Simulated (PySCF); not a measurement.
# C₅H₉NO: magnetic properties

Aim: compute the magnetic properties of C₅H₉NO (`C/N=C(\C)CC=O`).

Programs: PySCF 2.14.0, with routines of our own; each step states its level. All values are computed. Atoms count from 0.

## 1. The system as given

16 atoms, charge 0, multiplicity 1; geometry from: GFN2-xTB.

## 2. Magnetic properties: GIAO CAM-B3LYP/pcSseg-1

Job settings and geometry (Å):

```
{"job": {"kind": "mag", "xc": "CAM-B3LYP", "basis": "pcSseg-1", "isotopologues": 2}, "charge": 0, "multiplicity": 1}
C      2.170195     0.673588     0.567834
N      0.753054     0.878276     0.660196
C     -0.068416    -0.009487     0.308806
C      0.252782    -1.359593    -0.263820
C     -1.538397     0.311747     0.457245
C     -2.067476     0.615229    -0.917517
O     -2.702577    -0.143534    -1.593168
H      2.495722    -0.137485     1.224931
H      2.658551     1.596953     0.875725
H      2.484755     0.425179    -0.450587
H      1.020483    -1.268908    -1.032385
H     -0.630413    -1.823650    -0.693304
H      0.648358    -2.005722     0.520776
H     -2.063533    -0.547437     0.876002
H     -1.644142     1.188076     1.094318
H     -1.776545     1.615712    -1.287414
```

Method: GIAO CAM-B3LYP/pcSseg-1 magnetisability, rotational g tensor and spin-rotation constants, non-relativistic, gas phase.

Run with:

```
OMP_NUM_THREADS=1 python excited_run.py task.json out
```

One launch serves the whole session: the jobs run in the order shown.

What it wrote:

```text
coarse grid: 13160 points
cycle   1  E = -325.4707932089  dE =  1.104e+00  |g| = 8.704e-01  |ddm| = 3.440e+00
cycle   2  E = -325.2254981383  dE =  2.453e-01  |g| = 1.484e+00  |ddm| = 1.646e+00
cycle   3  E = -325.6265227210  dE = -4.010e-01  |g| = 8.509e-02  |ddm| = 1.063e+00
cycle   4  E = -325.6278659377  dE = -1.343e-03  |g| = 5.055e-02  |ddm| = 1.142e-01
cycle   5  E = -325.6283767833  dE = -5.108e-04  |g| = 1.679e-02  |ddm| = 4.836e-02
cycle   6  E = -325.6284296763  dE = -5.289e-05  |g| = 5.988e-03  |ddm| = 1.627e-02
cycle   7  E = -325.6284385696  dE = -8.893e-06  |g| = 1.491e-03  |ddm| = 6.948e-03
final grid: 126592 points
cycle   8  E = -325.6967929996  dE = -2.893e-05  |g| = 4.798e-03  |ddm| = 1.536e-02
cycle   9  E = -325.6967908688  dE =  2.131e-06  |g| = 6.127e-03  |ddm| = 7.231e-03
cycle  10  E = -325.6967980241  dE = -7.155e-06  |g| = 1.094e-03  |ddm| = 4.052e-03
cycle  11  E = -325.6967982447  dE = -2.206e-07  |g| = 1.300e-04  |ddm| = 7.233e-04
cycle  12  E = -325.6967982491  dE = -4.468e-09  |g| = 2.785e-05  |ddm| = 1.729e-04
cycle  13  E = -325.6967982494  dE = -2.352e-10  |g| = 1.085e-05  |ddm| = 4.095e-05
converged SCF energy = -325.6967982494

Magnetisability tensor (1e-30 J/T^2)
     -892.34      159.57      111.15
      159.57     -794.55       95.66
      111.15       95.66     -968.76
isotropic -885.21   principal values   -1050.07   -987.75   -617.82
isotropic susceptibility -53.309 1e-6 cm^3/mol

Inertial axes            a          b          c
rot. const./GHz      5.7683     1.4786     1.3342
chi total           -48.019    -50.159    -61.748
chi diamagnetic    -316.663   -898.670   -994.371
chi paramagnetic    268.643    848.511    932.623
quadrupole/D A       -6.649      2.728      3.921
g nuclear            0.6529     0.5678     0.5719
g electronic        -0.7280    -0.5894    -0.5846
g total             -0.0751    -0.0216    -0.0127

Spin-rotation constants (kHz, H = +C I.J)
atom  isotope        aa         bb         cc
  1    14N        1.921      0.291      0.082
  7     1H       -0.399     -0.090     -0.057
  8     1H       -0.189     -0.024     -0.125
  9     1H       -0.577     -0.098     -0.007
 10     1H       -0.553     -0.138     -0.015
 11     1H        0.001     -0.107     -0.158
 12     1H       -0.419     -0.117     -0.068
 13     1H       -0.508     -0.122     -0.004
 14     1H       -0.579      0.054     -0.136
 15     1H       -0.408      0.013      0.011
  0    13C*       0.913      0.277      0.242
  2    13C*       2.628      0.665      0.311
  3    13C*       0.897      0.199      0.177
  4    13C*       1.287      0.332      0.281
  5    13C*       2.308      0.609      0.641
  6    17O*      -4.380     -0.931     -0.708
* in the singly substituted isotopologue

Isotopologues: g along a, b, c
2H    at 7,8,9,10,11,12    -0.0577    -0.0196    -0.0112
13C   at 0                 -0.0750    -0.0212    -0.0124
```

Run time: 60 s. Hardware: 1 thread of Arm Neoverse N1, shared host; peak memory 0.92 GiB.

Key values:

```
              quantity                      value
       magnetisability            -885·10⁻³⁰ J/T²
  molar susceptibility         -53.3·10⁻⁶ cm³/mol
rotational g (a, b, c)  -0.0751, -0.0216, -0.0127
```

Orbitals, density, ELF and potential are computed afterwards from the orbital file.

Frontier orbitals at CAM-B3LYP/pcSseg-1, with the share of their density that lies nearest to each atom:

```
orbital  energy (eV)                                  lies on
   HOMO        -8.45  N1 52 %; O6 12 %; C2, C4 about 6 % each
   LUMO         0.15                C5 30 %; O6 23 %; N1 13 %
```

ELF in a plane through or near 5 of the atoms.

Values, 10 rows by 14 columns:
```
0.00 0.00 0.00 0.00 0.00 0.00 0.00 0.00 0.00 0.00 0.00 0.00 0.00 0.00
0.00 0.00 0.00 0.00 0.00 0.00 0.01 0.01 0.01 0.00 0.00 0.00 0.00 0.00
0.00 0.00 0.00 0.00 0.00 0.13 0.31 0.52 0.98 0.51 0.00 0.00 0.00 0.00
0.00 0.00 0.00 0.01 0.01 0.29 0.62 0.62 1.00 0.22 0.11 0.15 0.00 0.00
0.00 0.00 0.04 0.60 0.38 0.02 0.61 0.88 0.05 0.04 0.56 0.71 0.16 0.00
0.00 0.00 0.04 0.61 0.35 0.59 0.76 0.23 0.61 0.90 0.47 0.42 0.14 0.00
0.00 0.00 0.42 0.98 0.82 0.74 0.77 0.15 0.19 0.41 0.36 0.18 0.02 0.00
0.00 0.00 0.53 1.00 0.63 0.38 0.88 0.14 0.02 0.02 0.03 0.01 0.00 0.00
0.00 0.00 0.00 0.09 0.01 0.00 0.05 0.00 0.00 0.00 0.00 0.00 0.00 0.00
0.00 0.00 0.00 0.00 0.00 0.00 0.00 0.00 0.00 0.00 0.00 0.00 0.00 0.00
```
The map spans 11.2 Å across and 9.0 Å up, centred on the molecule. Atoms in the plane (x, y in Å): C0 (-2.3, -0.6), N1 (-0.9, -0.9), C3 (-0.1, 1.4), H8 (-2.8, -1.5), H11 (0.8, 1.9).

On the surface of density 0.002 e/bohr³ the electrostatic potential runs from -1.58 V near O6 to 1.01 V near C5.

## 3. Magnetic properties: GIAO CAM-B3LYP/cc-pVDZ

The job, as its differences from that of step 2:

```diff
@@ -1,2 +1,2 @@
-{"job": {"kind": "mag", "xc": "CAM-B3LYP", "basis": "pcSseg-1", "isotopologues": 2}, "charge": 0, "multiplicity": 1}
+{"job": {"kind": "mag", "xc": "CAM-B3LYP", "basis": "cc-pVDZ", "scf": {"damp": 0.3, "aux": "def2-qzvpp-jkfit"}}, "charge": 0, "multiplicity": 1}
 C      2.170195     0.673588     0.567834
```

Method: GIAO CAM-B3LYP/cc-pVDZ magnetisability, rotational g tensor and spin-rotation constants, non-relativistic, gas phase.

What it wrote:

```text
damping 0.30 in the first 6 cycles
final grid: 126592 points
cycle   1  E = -325.5733637489  dE =  1.159e+00  |g| = 8.634e-01  |ddm| = 7.182e+00
cycle   2  E = -325.6124710744  dE = -3.911e-02  |g| = 8.139e-01  |ddm| = 1.928e+00
cycle   3  E = -325.6463752472  dE = -3.390e-02  |g| = 6.841e-01  |ddm| = 1.643e+00
cycle   4  E = -325.6682891248  dE = -2.191e-02  |g| = 5.998e-01  |ddm| = 1.407e+00
cycle   5  E = -325.6878130952  dE = -1.952e-02  |g| = 5.043e-01  |ddm| = 1.209e+00
cycle   6  E = -325.5957661347  dE =  9.205e-02  |g| = 8.600e-01  |ddm| = 1.489e+00
cycle   7  E = -325.4166558825  dE =  1.791e-01  |g| = 1.302e+00  |ddm| = 2.412e+00
cycle   8  E = -325.7352300597  dE = -3.186e-01  |g| = 3.068e-02  |ddm| = 1.477e+00
cycle   9  E = -325.7353075076  dE = -7.745e-05  |g| = 2.561e-02  |ddm| = 7.559e-02
cycle  10  E = -325.7354435044  dE = -1.360e-04  |g| = 4.265e-03  |ddm| = 3.544e-02
cycle  11  E = -325.7354474598  dE = -3.955e-06  |g| = 9.057e-04  |ddm| = 7.421e-03
cycle  12  E = -325.7354476910  dE = -2.311e-07  |g| = 1.747e-04  |ddm| = 2.016e-03
cycle  13  E = -325.7354477034  dE = -1.245e-08  |g| = 4.565e-05  |ddm| = 4.328e-04
cycle  14  E = -325.7354477045  dE = -1.046e-09  |g| = 1.692e-05  |ddm| = 1.431e-04
cycle  15  E = -325.7354477046  dE = -1.277e-10  |g| = 7.054e-06  |ddm| = 4.916e-05
converged SCF energy = -325.7354477046

Magnetisability tensor (1e-30 J/T^2)
     -875.36      160.06      112.47
      160.06     -786.50      100.26
      112.47      100.26     -964.95
isotropic -875.60   principal values   -1041.66   -981.26   -603.89
isotropic susceptibility -52.730 1e-6 cm^3/mol

Inertial axes            a          b          c
rot. const./GHz      5.7683     1.4786     1.3342
chi total           -47.041    -49.542    -61.607
chi diamagnetic    -315.343   -896.910   -992.513
chi paramagnetic    268.303    847.368    930.906
quadrupole/D A       -6.095      2.535      3.560
g nuclear            0.6529     0.5678     0.5719
g electronic        -0.7271    -0.5886    -0.5835
g total             -0.0741    -0.0208    -0.0116

Spin-rotation constants (kHz, H = +C I.J)
atom  isotope        aa         bb         cc
  1    14N        1.742      0.267      0.073
  7     1H       -0.404     -0.091     -0.057
  8     1H       -0.195     -0.027     -0.128
  9     1H       -0.582     -0.098     -0.007
 10     1H       -0.557     -0.139     -0.014
 11     1H        0.002     -0.111     -0.160
 12     1H       -0.426     -0.118     -0.068
 13     1H       -0.503     -0.124     -0.004
 14     1H       -0.579      0.055     -0.141
 15     1H       -0.397      0.015      0.009
  0    13C*       0.793      0.243      0.209
  2    13C*       2.414      0.607      0.274
  3    13C*       0.756      0.171      0.152
  4    13C*       1.140      0.293      0.248
  5    13C*       2.102      0.555      0.574
  6    17O*      -4.050     -0.861     -0.646
* in the singly substituted isotopologue
```

Wall time 52 s (1 thread of Arm Neoverse N1, shared host); peak memory 0.74 GiB.

In short:

```
              quantity                      value
       magnetisability            -876·10⁻³⁰ J/T²
  molar susceptibility         -52.7·10⁻⁶ cm³/mol
rotational g (a, b, c)  -0.0741, -0.0208, -0.0116
```

## 4. Magnetic properties: GIAO OLYP/3-21G

The job, as its differences from that of step 3:

```diff
@@ -1,2 +1,2 @@
-{"job": {"kind": "mag", "xc": "CAM-B3LYP", "basis": "cc-pVDZ", "scf": {"damp": 0.3, "aux": "def2-qzvpp-jkfit"}}, "charge": 0, "multiplicity": 1}
+{"job": {"kind": "mag", "xc": "OLYP", "basis": "3-21G", "scf": {"conv": 0.001, "max_cycle": 77}}, "charge": 0, "multiplicity": 1}
 C      2.170195     0.673588     0.567834
```

Method: GIAO OLYP/3-21G magnetisability, rotational g tensor and spin-rotation constants, non-relativistic, gas phase.

What it wrote:

```text
final grid: 126592 points
cycle   1  E = -323.7974511811  dE =  6.591e-01  |g| = 8.568e-01  |ddm| = 3.950e+00
cycle   2  E = -322.8693730569  dE =  9.281e-01  |g| = 2.208e+00  |ddm| = 3.758e+00
cycle   3  E = -323.9362502362  dE = -1.067e+00  |g| = 2.812e-01  |ddm| = 3.101e+00
cycle   4  E = -323.9544954614  dE = -1.825e-02  |g| = 1.114e-01  |ddm| = 4.949e-01
cycle   5  E = -323.9562043114  dE = -1.709e-03  |g| = 7.050e-02  |ddm| = 1.650e-01
cycle   6  E = -323.9573489178  dE = -1.145e-03  |g| = 1.371e-02  |ddm| = 8.410e-02
cycle   7  E = -323.9573949136  dE = -4.600e-05  |g| = 2.800e-03  |ddm| = 1.620e-02
converged SCF energy = -323.9573949136

Magnetisability tensor (1e-30 J/T^2)
     -870.85      171.04      117.67
      171.04     -801.05       99.44
      117.67       99.44     -969.18
isotropic -880.36   principal values   -1049.05   -992.95   -599.09
isotropic susceptibility -53.017 1e-6 cm^3/mol

Inertial axes            a          b          c
rot. const./GHz      5.7683     1.4786     1.3342
chi total           -46.545    -50.628    -61.877
chi diamagnetic    -315.237   -895.434   -991.104
chi paramagnetic    268.692    844.806    929.227
quadrupole/D A       -4.582      1.721      2.860
g nuclear            0.6529     0.5678     0.5719
g electronic        -0.7281    -0.5868    -0.5825
g total             -0.0752    -0.0190    -0.0105

Spin-rotation constants (kHz, H = +C I.J)
atom  isotope        aa         bb         cc
  1    14N        1.642      0.228      0.066
  7     1H       -0.412     -0.096     -0.066
  8     1H       -0.230     -0.029     -0.134
  9     1H       -0.603     -0.104     -0.015
 10     1H       -0.564     -0.153     -0.021
 11     1H        0.001     -0.126     -0.165
 12     1H       -0.424     -0.133     -0.074
 13     1H       -0.527     -0.126     -0.011
 14     1H       -0.608      0.045     -0.144
 15     1H       -0.373      0.011     -0.002
  0    13C*       0.742      0.222      0.188
  2    13C*       2.065      0.498      0.247
  3    13C*       0.725      0.154      0.135
  4    13C*       1.007      0.268      0.215
  5    13C*       1.800      0.471      0.500
  6    17O*      -3.692     -0.789     -0.589
* in the singly substituted isotopologue
```

Wall time 14 s (1 thread of Arm Neoverse N1, shared host); peak memory 0.44 GiB.

It converged, yet the result is unsound: the SCF threshold of 0.001 Eh is far too loose.

## 5. Magnetic properties side by side

```
                  level  ξ (10⁻³⁰ J/T²)     g(a)     g(b)  gap (eV)  functions  time
GIAO CAM-B3LYP/pcSseg-1            -885  -0.0751  -0.0216      8.60        164  60 s
 GIAO CAM-B3LYP/cc-pVDZ            -876  -0.0741  -0.0208      8.65        143  52 s
```

## 6. Summary of results

```
                                                quantity                               value
       magnetisability (step 2, GIAO CAM-B3LYP/pcSseg-1)                     -885·10⁻³⁰ J/T²
  molar susceptibility (step 2, GIAO CAM-B3LYP/pcSseg-1)                  -53.3·10⁻⁶ cm³/mol
rotational g (a, b, c) (step 2, GIAO CAM-B3LYP/pcSseg-1)           -0.0751, -0.0216, -0.0127
                   surface potential, least and greatest                  -1.58 V and 1.01 V
                         magnetisability over the levels             -885 to -876·10⁻³⁰ J/T²
                                                    runs  0 failed, 1 ended on unsound input
```

The magnetisability spreads by 1.1 % over 2 levels of like cost. Two levels can agree by chance, so this spread shows no convergence. Vibrational averaging and real surroundings are missing from these values.
